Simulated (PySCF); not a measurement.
# C2H2BrN (bromoacetonitrile): B2PLYP/def2-SVPD

What is the energy change on altering one bond length of C2H2BrN (bromoacetonitrile) at B2PLYP/def2-SVPD? 

Program for the calculation: PySCF 2.14.0.

2 further runs of the same task are left out: 2 set aside as unsound or not needed.

## (1) The molecule

The species is C2H2BrN (6 atoms), meant as a singlet with charge 0. As SMILES, `N#CCBr`. Geometry: relaxed at PBE0-D4/def2-TZVP.

Bond lengths: N1–C2 1.149 Å, C2–C3 1.444 Å, C3–Br4 1.940 Å, C3–H5 1.088 Å, C3–H6 1.088 Å. Angles: N1–C2–C3 179.0°, C2–C3–Br4 111.4°, C2–C3–H5 110.5°, C2–C3–H6 110.5°, Br4–C3–H5 107.2°, Br4–C3–H6 107.2°, H5–C3–H6 109.9°.

## (2) The energy at B2PLYP/def2-SVPD

calc.py reads:

```python
from pyscf import gto, dft, mp

mol = gto.M(
    atom=[
    ('N', (0.466200, -1.957100, 0.836200)),
    ('C', (0.272900, -0.905000, 0.416300)),
    ('C', (0.051500, 0.425400, -0.099600)),
    ('Br', (-1.556700, 0.505200, -1.181800)),
    ('H', (0.881600, 0.732400, -0.733000)),
    ('H', (-0.073400, 1.135200, 0.715800)),
],
    max_memory=1860,
    charge=0,
    verbose=4,
    basis='def2-svpd',
)

calc0 = dft.RKS(mol)
calc0.xc = '0.53*HF + 0.47*B88, 0.73*LYP'
calc0.conv_tol = 1e-10
calc0.grids.level = 5
calc0.kernel()
if not calc0.converged:
    calc0 = calc0.newton().run(calc0.mo_coeff, calc0.mo_occ)

pt = mp.MP2(calc0, frozen=12).run()
e_final = calc0.e_tot + 0.27 * pt.e_corr
print('PT2 part  %.8f' % (0.27 * pt.e_corr))
print('E(%s) = %.9f' % ('B2PLYP', e_final))
```

Started as:

```sh
$ OMP_NUM_THREADS=1 python calc.py
```

What it wrote:

```text
PySCF version 2.14.0

[... 78 lines left out ...]
converged SCF energy = -2705.14799447078
[... 1 line left out ...]
******** <class 'pyscf.mp.mp2.RMP2'> ********
nocc = 16, nmo = 105
frozen orbitals 12
E(RMP2) = -2705.97208615923  E_corr = -0.82409168845646
E(SCS-RMP2) = -2705.93667287878  E_corr = -0.788678408004356
E_corr(same-spin) = -0.231036482473149
E_corr(oppo-spin) = -0.593055205983311
PT2 part  -0.22250476
E(B2PLYP) = -2705.370499227
```

It took 20 s on 1 thread of Intel Xeon Platinum 8488C (Sapphire Rapids), shared host; peak memory 0.65 GiB.

## (3) The distorted shape at the same level

job.py reads:

```python
from pyscf import gto, dft, mp

molecule = gto.M(
    atom='''
N      1.090183    -4.955431     2.067644
C      0.724899    -2.967250     1.274148
C      0.097321     0.803889    -0.188217
Br    -2.941737     0.954690    -2.233278
H      1.665983     1.384035    -1.385169
H     -0.138706     2.145217     1.352666
''',
    verbose=3,
    basis='def2-svpd',
    spin=0,
    max_memory=1860,
    unit='bohr',
)

mf = dft.RKS(molecule)
mf.xc = '0.53*HF + 0.47*B88, 0.73*LYP'
mf.conv_tol = 1e-10
mf.grids.level = 5
mf.kernel()
if not mf.converged:
    mf = mf.newton().run(mf.mo_coeff, mf.mo_occ)

pt = mp.MP2(mf, frozen=12).run()
etot = mf.e_tot + 0.27 * pt.e_corr
print('PT2 part  %.8f' % (0.27 * pt.e_corr))
print('Final energy', etot)
```

Started as:

```sh
$ OMP_NUM_THREADS=1 python job.py
```

What it wrote:

```text
converged SCF energy = -2705.03657343528
E(RMP2) = -2705.88542817699  E_corr = -0.848854741705735
E(SCS-RMP2) = -2705.85400147827  E_corr = -0.8174280429868
PT2 part  -0.22919078
Final energy -2705.2657642155405
```

It took 19 s on 1 thread of Intel Xeon Platinum 8488C (Sapphire Rapids), shared host; peak memory 0.65 GiB.

## (4) What came out

Level: B2PLYP/def2-SVPD, 12 core orbitals frozen.

| quantity | value |
| --- | --- |
| first shape: total energy | -2705.37050 Eh |
| first shape: dipole moment (SCF part) | 3.37 D |
| first shape: HOMO energy (SCF part's orbitals) | -9.89 eV |
| first shape: LUMO energy (SCF part's orbitals) | -0.26 eV |
| first shape: HOMO–LUMO gap (SCF part's orbitals) | 9.63 eV |
| distorted shape: total energy | -2705.26576 Eh |
| distorted shape: dipole moment (SCF part) | 5.19 D |
| distorted shape: HOMO energy (SCF part's orbitals) | -10.22 eV |
| distorted shape: LUMO energy (SCF part's orbitals) | -1.94 eV |
| distorted shape: HOMO–LUMO gap (SCF part's orbitals) | 8.28 eV |
| energy change with the C2–C3 bond stretched from 1.444 to 2.166 Å | 2.850 eV |

What this shows: With the C2–C3 bond stretched from 1.444 to 2.166 Å the energy rises by 2.85 eV (275 kJ/mol). The first shape isn't relaxed at this level, so the change isn't measured from a minimum.
